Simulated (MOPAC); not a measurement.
# GaHSF2 (SMILES [F][Ga]([F])[SH]): PM7

What is the adiabatic ionisation energy of GaHSF2 at PM7? 

The calculation is run with MOPAC 23.2.5.

7 further runs of the same task are left out: 7 set aside as unsound or not needed.

## Step 1: The structure to begin with

GaHSF2: 5 atoms, total charge 0, spin state singlet. SMILES: `[F][Ga]([F])[SH]`. All atoms were displaced at random from a relaxed shape. The run starts from this shape.

Bond lengths: F1–Ga2 1.735 Å, Ga2–F3 1.742 Å, Ga2–S4 2.147 Å, S4–H5 1.342 Å. Angles: F1–Ga2–F3 114.5°, F1–Ga2–S4 122.6°, F3–Ga2–S4 123.0°, Ga2–S4–H5 92.1°.

## Step 2: A geometry optimisation at PM7

Contents of input.mop:

```
EF GRADIENTS GNORM=0.02 CYCLES=300 PRECISE DISP PM7 AUX(PRECISION=9) THREADS=1


F     -0.320183 +1    -1.484896 +1     1.656292 +1
Ga     0.145008 +1    -0.386828 +1     0.396729 +1
F      1.862593 +1    -0.285715 +1     0.126046 +1
S     -1.285810 +1     0.737225 +1    -0.742886 +1
H     -0.321660 +1     1.321647 +1    -1.470549 +1
```

Launch:

```console
$ mopac input.mop
```

input.out:

```text
MOPAC v23.2.5
PM7 CALCULATION RESULTS
[...]
 *  GNORM      - EXIT WHEN GRADIENT NORM DROPS BELOW 0.020
[...]
           Empirical Formula: H F2 Ga S  =     5 atoms
      MOLECULAR POINT GROUP   :   Cs
[...]
 CYCLE:     1 TIME:   0.008 TIME LEFT:  2.00D  GRAD.:    67.508 HEAT: -148.0889
[...]
 CYCLE:    26 TIME:   0.008 TIME LEFT:  2.00D  GRAD.:     0.011 HEAT: -151.9267
[...]
     SCF FIELD WAS ACHIEVED
[...]
                              SUM =       -151.92668 KCAL/MOL = FINAL HEAT OF FORMATION
          TOTAL ENERGY            =      -1184.09989 EV
          ELECTRONIC ENERGY       =      -2231.44342 EV
          CORE-CORE REPULSION     =       1047.34352 EV
          COSMO AREA              =        112.83 SQUARE ANGSTROMS
          COSMO VOLUME            =         96.89 CUBIC ANGSTROMS
          GRADIENT NORM           =          0.01072          =       0.00479 PER ATOM
          IONIZATION POTENTIAL    =         10.450264 EV
          HOMO LUMO ENERGIES (EV) =        -10.450 -1.827
          NO. OF FILLED LEVELS    =         12
          MOLECULAR WEIGHT        =        140.7997         POINT GROUP:  Cs
[...]
                             CARTESIAN COORDINATES
   1    F       -0.237387986    -1.523469739     1.696168440
   2   Ga        0.134619009    -0.397933472     0.405235314
   3    F        1.874636444    -0.333994330     0.182500225
   4    S       -1.323123020     0.800062081    -0.807689435
   5    H       -0.436552962     1.436706920    -1.594047081
           Empirical Formula: H F2 Ga S  =     5 atoms
      MOLECULAR POINT GROUP   :   Cs
[...]
              NET ATOMIC CHARGES AND DIPOLE CONTRIBUTIONS
  ATOM NO.   TYPE          CHARGE      No. of ELECS.   s-Pop       p-Pop       d-Pop
    1          F          -0.426374        7.4264     1.96386     5.46251
    2         Ga           0.857983        2.1420     1.15196     0.99006
    3          F          -0.447033        7.4470     1.96406     5.48297
    4          S          -0.158723        6.1587     1.89826     4.15218     0.10829
    5          H           0.174147        0.8259     0.82585
 DIPOLE           X         Y         Z       TOTAL
 POINT-CHG.    -2.341     2.789    -2.913     4.663
 HYBRID         0.893    -0.503     0.485     1.134
 SUM           -1.448     2.286    -2.428     3.636
[...]
 * JOB ENDED NORMALLY *
[...]
```

It took 0.1 s on 1 thread of Arm Neoverse V2, shared host.

Step by step:

| step | energy from the first frame kept (eV) | largest force (eV/Å) |
| --- | --- | --- |
| 0 | 0.0000 | 2.1615 |
| 2 | -0.1052 | 1.2550 |
| 4 | -0.1378 | 0.2563 |
| 6 | -0.1581 | 0.1620 |
| 8 | -0.1620 | 0.0952 |
| 10 | -0.1655 | 0.1102 |
| 12 | -0.1658 | 0.0232 |
| 14 | -0.1660 | 0.0162 |
| 16 | -0.1662 | 0.0216 |
| 18 | -0.1664 | 0.0028 |
| 20 | -0.1664 | 0.0027 |
| 22 | -0.1664 | 0.0067 |
| 24 | -0.1664 | 0.0007 |
| 25 | -0.1664 | 0.0003 |

After the run. Bond lengths: F1–Ga2 1.753 Å, Ga2–F3 1.755 Å, Ga2–S4 2.243 Å, S4–H5 1.345 Å. Angles: F1–Ga2–F3 109.1°, F1–Ga2–S4 127.1°, F3–Ga2–S4 123.8°, Ga2–S4–H5 98.1°.

## Step 3: The doublet cation: a structure relaxation at PM7

Contents of job.mop:

```
PM7 CYCLES=300 DISP GNORM=0.05 UHF DOUBLET CHARGE=1 AUX(PRECISION=9) THREADS=1
F2GaHS charge 1

F     -0.237388 +1    -1.523470 +1     1.696168 +1
Ga     0.134619 +1    -0.397933 +1     0.405235 +1
F      1.874636 +1    -0.333994 +1     0.182500 +1
S     -1.323123 +1     0.800062 +1    -0.807689 +1
H     -0.436553 +1     1.436707 +1    -1.594047 +1
```

Launch:

```console
$ mopac job.mop
```

job.out:

```text
MOPAC v23.2.5
PM7 CALCULATION RESULTS
[...]
 *  GNORM      - EXIT WHEN GRADIENT NORM DROPS BELOW 0.050
[...]
           Empirical Formula: H F2 Ga S  =     5 atoms
      MOLECULAR POINT GROUP   :   Cs
[...]
 CYCLE:     1 TIME:   0.008 TIME LEFT:  2.00D  GRAD.:    53.138 HEAT:  82.45261
[...]
 CYCLE:    22 TIME:   0.000 TIME LEFT:  2.00D  GRAD.:     0.037 HEAT:  79.86827
[...]
     SCF FIELD WAS ACHIEVED
[...]
                              SUM =         79.86827 KCAL/MOL = FINAL HEAT OF FORMATION
          TOTAL ENERGY            =      -1174.04854 EV
          ELECTRONIC ENERGY       =      -2211.49186 EV
          CORE-CORE REPULSION     =       1037.44331 EV
          COSMO AREA              =        113.42 SQUARE ANGSTROMS
          COSMO VOLUME            =         97.86 CUBIC ANGSTROMS
          GRADIENT NORM           =          0.03722          =       0.01664 PER ATOM
          IONIZATION POTENTIAL    =         16.932789 EV
          ALPHA SOMO LUMO (EV)    =        -17.087 -8.287
          BETA  SOMO LUMO (EV)    =        -16.933 -9.597
          NO. OF ALPHA ELECTRONS  =         12
          NO. OF BETA  ELECTRONS  =         11
          MOLECULAR WEIGHT        =        140.7997         POINT GROUP:  Cs
[...]
                             CARTESIAN COORDINATES
   1    F       -0.402464646    -1.518322901     1.705711474
   2   Ga        0.199291568    -0.454509868     0.462693406
   3    F        1.876168052    -0.211518017     0.046155003
   4    S       -1.290785238     0.783939511    -0.793717971
   5    H       -0.446833899     1.444152175    -1.600257596
           Empirical Formula: H F2 Ga S  =     5 atoms
      MOLECULAR POINT GROUP   :   Cs
[...]
              NET ATOMIC CHARGES AND DIPOLE CONTRIBUTIONS
  ATOM NO.   TYPE          CHARGE      No. of ELECS.   s-Pop       p-Pop       d-Pop
    1          F          -0.304615        7.3046     1.96631     5.33830
    2         Ga           0.865187        2.1348     1.13034     1.00448
    3          F          -0.334872        7.3349     1.96608     5.36879
    4          S           0.622106        5.3779     1.87296     3.36845     0.13648
    5          H           0.152195        0.8478     0.84781
 DIPOLE           X         Y         Z       TOTAL
 POINT-CHG.    -5.786     5.366    -5.502     9.620
 HYBRID         0.687    -0.201     0.166     0.735
 SUM           -5.099     5.165    -5.336     9.008
[...]
                    (S**2)  =    0.778438
[...]
 * JOB ENDED NORMALLY *
[...]
```

Wall time 0.1 s (1 thread of Arm Neoverse V2, shared host).

Steps, from the record of the run:

| step | energy from the first frame kept (eV) | largest force (eV/Å) |
| --- | --- | --- |
| 0 | 0.0000 | 1.9742 |
| 1 | -0.0405 | 0.7373 |
| 2 | -0.0440 | 1.1142 |
| 3 | -0.0677 | 0.4030 |
| 4 | -0.0798 | 0.3066 |
| 5 | -0.0944 | 0.3347 |
| 6 | -0.1042 | 0.1656 |
| 7 | -0.1063 | 0.1930 |
| 8 | -0.1080 | 0.1819 |
| 9 | -0.1109 | 0.1356 |
| 10 | -0.1117 | 0.0884 |
| 11 | -0.1119 | 0.0200 |
| 12 | -0.1119 | 0.0154 |
| 13 | -0.1120 | 0.0140 |
| 14 | -0.1120 | 0.0125 |
| 15 | -0.1120 | 0.0086 |
| 16 | -0.1120 | 0.0079 |
| 17 | -0.1120 | 0.0079 |
| 18 | -0.1120 | 0.0259 |
| 19 | -0.1121 | 0.0157 |
| 20 | -0.1121 | 0.0085 |
| 21 | -0.1121 | 0.0011 |

After the run. Bond lengths: F1–Ga2 1.743 Å, Ga2–F3 1.745 Å, Ga2–S4 2.309 Å, S4–H5 1.341 Å. Angles: F1–Ga2–F3 125.9°, F1–Ga2–S4 119.5°, F3–Ga2–S4 114.6°, Ga2–S4–H5 100.7°.

## Step 4: Outcome

At PM7:

```
                                                               quantity            value
                                    run 1, PM7: total energy at the end     -43.51487 Eh
                                              run 1, PM7: dipole moment           3.64 D
                                                run 1, PM7: HOMO energy        -10.45 eV
                                                run 1, PM7: LUMO energy         -1.83 eV
                                              run 1, PM7: HOMO–LUMO gap          8.62 eV
                                          run 1, PM7: dispersion energy     -0.74 kJ/mol
                                          run 1, PM7: heat of formation  -151.9 kcal/mol
                                doublet cation: total energy at the end     -43.14549 Eh
                             doublet cation: HOMO energy (over α and β)        -16.93 eV
                             doublet cation: LUMO energy (over α and β)         -9.60 eV
                                      doublet cation: dispersion energy     -0.72 kJ/mol
                                      doublet cation: heat of formation    79.9 kcal/mol
                                                   doublet cation: ⟨S²⟩            0.778
adiabatic ionisation energy (to the doublet cation, no zero-point term)        10.052 eV
```

The adiabatic ionisation energy (to the doublet cation, no zero-point term) is 10.05 eV (232 kcal/mol). The optimisation (run 1, PM7) took 25 steps and changed the energy by -0.166 eV. The optimisation (doublet cation) took 21 steps and changed the energy by -0.112 eV.
